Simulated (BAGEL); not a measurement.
**RI-MP2/def2-SVPD (density fitting with qzvpp-jkfit) run of C2HBF2 (SMILES C#CB(F)F)**

What is the energy change on altering one bond length of C2HBF2 at RI-MP2/def2-SVPD (density fitting with qzvpp-jkfit)? 

The results are computed with BAGEL 1.2.2.

2 further runs of the same task are left out: 2 set aside as unsound or not needed.

## Step 1: The structure to begin with

C2HBF2: 6 atoms, total charge 0, spin state singlet. As SMILES, `C#CB(F)F`. The coordinates come from a PBE0-D4/def2-TZVP relaxation.

Bond lengths: C1–C2 1.203 Å, C2–B3 1.521 Å, B3–F4 1.316 Å, B3–F5 1.316 Å, C1–H6 1.066 Å. Angles: C1–C2–B3 180.0°, C2–B3–F4 121.1°, C2–B3–F5 121.1°, F4–B3–F5 117.8°, C2–C1–H6 180.0°.

## Step 2: The energy at RI-MP2/def2-SVPD (density fitting with qzvpp-jkfit)

calc.json

```json
{ "bagel" : [

{
  "title" : "molecule",
  "basis" : "def2-svpd.json",
  "df_basis" : "qzvpp-jkfit",
  "angstrom" : true,
  "geometry" : [
    { "atom" : "C", "xyz" : [      -0.883700,       0.450800,       1.253400 ] },
    { "atom" : "C", "xyz" : [      -0.218600,       0.106200,       0.311700 ] },
    { "atom" : "B", "xyz" : [       0.622000,      -0.329200,      -0.878400 ] },
    { "atom" : "F", "xyz" : [       0.153600,      -1.179500,      -1.766600 ] },
    { "atom" : "F", "xyz" : [       1.841700,       0.131700,      -1.054100 ] },
    { "atom" : "H", "xyz" : [      -1.473000,       0.756000,       2.087900 ] }
  ]
},

{ "title" : "hf" },

{ "title" : "mp2", "ncore" : 5 }

]}
```

The basis set def2-SVPD is read from a file made from the Basis Set Exchange's data (not shown).

The run is started by

```bash
$ BAGEL_NUM_THREADS=1 BAGEL calc.json > calc.out
```

The log of the run:

```text
* using 1 threads per process

  ===============================================================
  ===============================================================

  *** Geometry ***

  { "atom" : "C", "xyz" : [     -1.669951,      0.851889,      2.368583 ] },
  { "atom" : "C", "xyz" : [     -0.413094,      0.200689,      0.589028 ] },
  { "atom" : "B", "xyz" : [      1.175410,     -0.622098,     -1.659935 ] },
  { "atom" : "F", "xyz" : [      0.290262,     -2.228932,     -3.338390 ] },
  { "atom" : "F", "xyz" : [      3.480309,      0.248877,     -1.991960 ] },
  { "atom" : "H", "xyz" : [     -2.783567,      1.428633,      3.945559 ] },

  Number of auxiliary basis functions:      397

  Since a DF basis is specified, we compute 2- and 3-index integrals:
    o Being stored without compression. Storage requirement is 0.041 GB

  Number of basis functions:      114
  Number of electrons      :       36

    * METHOD: MOLECULE                             0.18

  *** RHF ***

  === Nuclear Repulsion ===
   133.5217771617

      * DIIS with orbital gradients will be used.

  === RHF iteration (def2-svpd.json) ===
      0       -299.40530021          0.02063622           0.07
      1       -299.62072878          0.01408989           0.06
      2       -299.72638821          0.00151189           0.06
      3       -299.72802579          0.00039545           0.06
      4       -299.72812956          0.00014148           0.06
      5       -299.72814512          0.00006573           0.06
      6       -299.72815056          0.00003770           0.06
      7       -299.72815414          0.00001578           0.06
      8       -299.72815483          0.00000489           0.06
      9       -299.72815486          0.00000192           0.06
     10       -299.72815487          0.00000048           0.06
     11       -299.72815487          0.00000021           0.06
     12       -299.72815487          0.00000008           0.06
     13       -299.72815487          0.00000002           0.06
     14       -299.72815487          0.00000001           0.06
    * SCF iteration converged.

    * Permanent dipole moment:
           (    0.488773,    -0.253476,    -0.692416) a.u.

    * METHOD: HF                                   1.11

  *** RHF ***

  === Nuclear Repulsion ===
   133.5217771617

      * DIIS with orbital gradients will be used.

  === RHF iteration (def2-svpd.json) ===
      0       -299.72815487          0.00000000           0.06
    * SCF iteration converged.

    * Permanent dipole moment:
           (    0.488773,    -0.253476,    -0.692416) a.u.

  === DF-MP2 calculation ===

    * freezing 5 orbitals
    * 3-index integral transformation done
    * assembly done

      MP2 correlation energy:   -0.7178792097      0.07

      MP2 total energy:       -300.4460340776

    * METHOD: MP2                                  0.21

  ===============================================================
```

Run time: 1.6 s. Hardware: 1 thread of Arm Neoverse V1, shared host; peak memory 0.13 GiB.

## Step 3: The distorted shape, same level

calc.json

```json
{ "bagel" : [

{
  "title" : "molecule",
  "basis" : "def2-svpd.json",
  "df_basis" : "qzvpp-jkfit",
  "angstrom" : true,
  "geometry" : [
    { "atom" : "C", "xyz" : [      -1.303975,       0.668487,       1.848414 ] },
    { "atom" : "C", "xyz" : [      -0.638875,       0.323887,       0.906714 ] },
    { "atom" : "B", "xyz" : [       0.622000,      -0.329200,      -0.878400 ] },
    { "atom" : "F", "xyz" : [       0.153600,      -1.179500,      -1.766600 ] },
    { "atom" : "F", "xyz" : [       1.841700,       0.131700,      -1.054100 ] },
    { "atom" : "H", "xyz" : [      -1.893275,       0.973687,       2.682914 ] }
  ]
},

{
  "title" : "hf"
},

{
  "title" : "mp2",
  "ncore" : 5
}

]}
```

The basis set def2-SVPD is read from a file made from the Basis Set Exchange's data (not shown).

The run is started by

```bash
$ BAGEL_NUM_THREADS=1 BAGEL calc.json > calc.out
```

The log of the run:

```text
* using 1 threads per process

  ===============================================================
  ===============================================================

  *** Geometry ***

  { "atom" : "C", "xyz" : [     -2.464156,      1.263257,      3.492996 ] },
  { "atom" : "C", "xyz" : [     -1.207299,      0.612058,      1.713441 ] },
  { "atom" : "B", "xyz" : [      1.175410,     -0.622098,     -1.659935 ] },
  { "atom" : "F", "xyz" : [      0.290262,     -2.228932,     -3.338390 ] },
  { "atom" : "F", "xyz" : [      3.480309,      0.248877,     -1.991960 ] },
  { "atom" : "H", "xyz" : [     -3.577771,      1.840002,      5.069973 ] },

  Number of auxiliary basis functions:      397

  Since a DF basis is specified, we compute 2- and 3-index integrals:
    o Being stored without compression. Storage requirement is 0.041 GB

  Number of basis functions:      114
  Number of electrons      :       36

    * METHOD: MOLECULE                             0.19

  *** RHF ***

  === Nuclear Repulsion ===
   120.5981612033

      * DIIS with orbital gradients will be used.

  === RHF iteration (def2-svpd.json) ===
      0       -299.25451342          0.02147114           0.06
      1       -299.47416927          0.01539169           0.06
      2       -299.60231247          0.00163603           0.06
      3       -299.60436122          0.00077978           0.06
      4       -299.60474387          0.00015908           0.06
      5       -299.60476301          0.00005002           0.06
      6       -299.60476508          0.00001612           0.06
      7       -299.60476547          0.00000521           0.06
      8       -299.60476552          0.00000243           0.06
      9       -299.60476553          0.00000113           0.06
     10       -299.60476553          0.00000050           0.06
     11       -299.60476553          0.00000022           0.06
     12       -299.60476553          0.00000006           0.06
     13       -299.60476553          0.00000003           0.06
     14       -299.60476553          0.00000001           0.06
    * SCF iteration converged.

    * Permanent dipole moment:
           (   -0.123898,     0.063901,     0.175002) a.u.

    * METHOD: HF                                   1.05

  *** RHF ***

  === Nuclear Repulsion ===
   120.5981612033

      * DIIS with orbital gradients will be used.

  === RHF iteration (def2-svpd.json) ===
      0       -299.60476553          0.00000000           0.06
    * SCF iteration converged.

    * Permanent dipole moment:
           (   -0.123898,     0.063901,     0.175002) a.u.

  === DF-MP2 calculation ===

    * freezing 5 orbitals
    * 3-index integral transformation done
    * assembly done

      MP2 correlation energy:   -0.7269401717      0.07

      MP2 total energy:       -300.3317057066

    * METHOD: MP2                                  0.21

  ===============================================================
```

It took 1.6 s on 1 thread of Arm Neoverse V1, shared host; peak memory 0.12 GiB.

## Step 4: What came out

At RI-MP2/def2-SVPD (density fitting with qzvpp-jkfit), 5 core orbitals frozen:

| quantity | value |
| --- | --- |
| first shape: total energy | -300.44603 Eh |
| first shape: correlation energy (5 core orbitals frozen) | -717.9 mEh |
| distorted shape: total energy | -300.33171 Eh |
| distorted shape: correlation energy (5 core orbitals frozen) | -726.9 mEh |
| energy change with the C2–B3 bond stretched from 1.521 to 2.281 Å | 3.111 eV |

In words: With the C2–B3 bond stretched from 1.521 to 2.281 Å the energy rises by 3.11 eV (72 kcal/mol). The first shape isn't relaxed at this level, so the change isn't measured from a minimum.
